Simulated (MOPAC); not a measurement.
# MNDO run of GaHClO (SMILES [O][GaH][Cl])

Aim: the vertical ionisation energy of GaHClO at MNDO, from 2 runs. 

The results are computed with MOPAC 23.2.5.

14 further runs of the same task are left out: 1 that didn't finish, 13 set aside as unsound or not needed.

### 1 The molecule

GaHClO: 4 atoms, total charge 0, spin state doublet. As SMILES, `[O][GaH][Cl]`. Geometry: optimised at MNDO.

Bond lengths: O1–Ga2 1.871 Å, Ga2–Cl3 2.129 Å, Ga2–H4 1.709 Å. Angles: O1–Ga2–Cl3 109.4°, O1–Ga2–H4 121.3°, Cl3–Ga2–H4 129.3°.

### 2 Vibrational wavenumbers at MNDO

The input, clgaho.mop:

```
THERMO(200,600,200) FORCE UHF MNDO AUX(PRECISION=9) THREADS=1
job ClGaHO

O     -1.768716 1    -0.177339 1    -0.215748 1
Ga     0.068716 1     0.147739 1    -0.075515 1
Cl     1.034915 1    -1.581768 1     0.705109 1
H      0.743754 1     1.647986 1    -0.537661 1
```

The run is started by

```console
$ mopac clgaho.mop
```

clgaho.out, shortened:

```text
MOPAC v23.2.5
MNDO CALCULATION RESULTS
[...]
           Empirical Formula: H O Ga Cl  =     4 atoms
      MOLECULAR POINT GROUP   :   Cs
[...]
 DIPOLE           X         Y         Z       TOTAL
 POINT-CHG.     2.163    -4.719     0.000     5.191
 HYBRID        -0.188     0.695    -0.000     0.720
 SUM            1.975    -4.023    -0.000     4.482
          GRADIENT NORM =   0.05651
[...]
          ZERO POINT ENERGY       4.294 KCAL/MOL
[...]
 FREQUENCY           159.09         O 1 -- Ga2         +45.1% (102.7%)      1.6%
[...]
 FREQUENCY           185.66         Ga2 -- H 4         +97.8% ( 95.9%)      0.0%
[...]
 FREQUENCY           309.45         Ga2 -- H 4         +90.8% ( 99.0%)      0.1%
[...]
 FREQUENCY           521.41         Ga2 -- Cl3         +78.3% ( 98.6%)     99.8%
[...]
 FREQUENCY           726.72         O 1 -- Ga2         +89.9% ( 98.8%)     99.8%
[...]
 FREQUENCY          1101.52         Ga2 -- H 4         +99.8% ( 99.8%)     99.8%
[...]
   TEMP. (K)   PARTITION FUNCTION   H.O.F.    ENTHALPY  HEAT CAPACITY ENTROPY
                                   KCAL/MOL   CAL/MOLE    CAL/K/MOL  CAL/K/MOL
 298.00  VIB.     0.4578D+01                  1226.0044     7.6655     7.1373
         ROT.     0.7387D+05                   888.2803     2.9808    25.2574
         INT.     0.3382D+06                  2114.2847    10.6463    32.3947
         TRA.     0.1306D+28                  1480.4672     4.9680    40.3133
         TOT.                       49.413    3594.7518    15.6143    72.7080
 200.00  VIB.     0.2298D+01                   557.1716     5.8646     4.4396
         ROT.     0.4061D+05                   596.1613     2.9808    24.0687
[...]
           FORCE CONSTANT IN CARTESIAN COORDINATES (Millidynes/A)
    ATOM   CHEMICAL       X               Y               Z
   NUMBER   SYMBOL  FORCE CONSTANT  FORCE CONSTANT  FORCE CONSTANT
      1       O        3.975760        0.157790        0.010690
      2      Ga        4.833121        4.102734        0.112014
      3      Cl        0.543354        3.327931        0.013141
      4       H        0.216424        0.551456        0.018298
[...]
 * JOB ENDED NORMALLY *
[...]
```

It took 0.1 s on 1 thread of Intel Xeon 6975P-C (Granite Rapids), shared host.

### 3 The singlet cation: the energy at MNDO

The input, job.mop:

```
CHARGE=1 1SCF DISP MNDO AUX(PRECISION=6) THREADS=1
ClGaHO, MNDO

O -1.768716 1 -0.177339 1 -0.215748 1
Ga 0.068716 1 0.147739 1 -0.075515 1
Cl 1.034915 1 -1.581768 1 0.705109 1
H 0.743754 1 1.647986 1 -0.537661 1
```

The run is started by

```console
$ mopac job.mop
```

job.out, shortened:

```text
MOPAC v23.2.5
MNDO CALCULATION RESULTS
[...]
           Empirical Formula: H O Ga Cl  =     4 atoms
      MOLECULAR POINT GROUP   :   Cs
[...]
     SCF FIELD WAS ACHIEVED
[...]
                              SUM =        325.88519 KCAL/MOL = FINAL HEAT OF FORMATION
          TOTAL ENERGY            =       -734.08779 EV
          ELECTRONIC ENERGY       =      -1218.42488 EV
          CORE-CORE REPULSION     =        484.33709 EV
          COSMO AREA              =         99.73 SQUARE ANGSTROMS
          COSMO VOLUME            =         82.86 CUBIC ANGSTROMS
          IONIZATION POTENTIAL    =         17.475632 EV
          HOMO LUMO ENERGIES (EV) =        -17.476-10.692
          NO. OF FILLED LEVELS    =          8
          MOLECULAR WEIGHT        =        122.1953         POINT GROUP:  Cs
[...]
                             CARTESIAN COORDINATES
   1    O       -1.768716000    -0.177339000    -0.215748000
   2   Ga        0.068716000     0.147739000    -0.075515000
   3   Cl        1.034915000    -1.581768000     0.705109000
   4    H        0.743754000     1.647986000    -0.537661000
           Empirical Formula: H O Ga Cl  =     4 atoms
      MOLECULAR POINT GROUP   :   Cs
[...]
              NET ATOMIC CHARGES AND DIPOLE CONTRIBUTIONS
  ATOM NO.   TYPE          CHARGE      No. of ELECS.   s-Pop       p-Pop
    1          O           0.215334        5.7847     1.94032     3.84434
    2         Ga           0.641536        2.3585     1.17927     1.17920
    3         Cl          -0.183660        7.1837     1.98240     5.20126
    4          H           0.326791        0.6732     0.67321
 DIPOLE           X         Y         Z       TOTAL
 POINT-CHG.    -1.911     6.100    -2.540     6.878
 HYBRID        -0.550    -0.672     0.173     0.886
 SUM           -2.461     5.427    -2.368     6.412
[...]
 * JOB ENDED NORMALLY *
[...]
```

It took 0.04 s on 1 thread of Intel Xeon 6975P-C (Granite Rapids), shared host.

### 4 Summary of results

At MNDO:

| quantity | value |
| --- | --- |
| run 2, MNDO: heat of formation | 49.4 kcal/mol |
| run 2, MNDO: lowest harmonic wavenumber | 159 cm⁻¹ |
| run 2, MNDO: highest harmonic wavenumber | 1102 cm⁻¹ |
| run 2, MNDO: zero-point energy | 18.0 kJ/mol |
| singlet cation: total energy | -26.97723 Eh |
| singlet cation: HOMO energy | -17.48 eV |
| singlet cation: LUMO energy | -10.69 eV |
| singlet cation: HOMO–LUMO gap | 6.78 eV |
| singlet cation: heat of formation | 325.9 kcal/mol |
| vertical ionisation energy (to the singlet cation) | 11.989 eV |

In words: The vertical ionisation energy comes to 11.99 eV (276 kcal/mol). Only the singlet of the ionised species was computed; a triplet could lie lower. All 6 modes (run 2, MNDO) are real, so the shape is a minimum at this level.
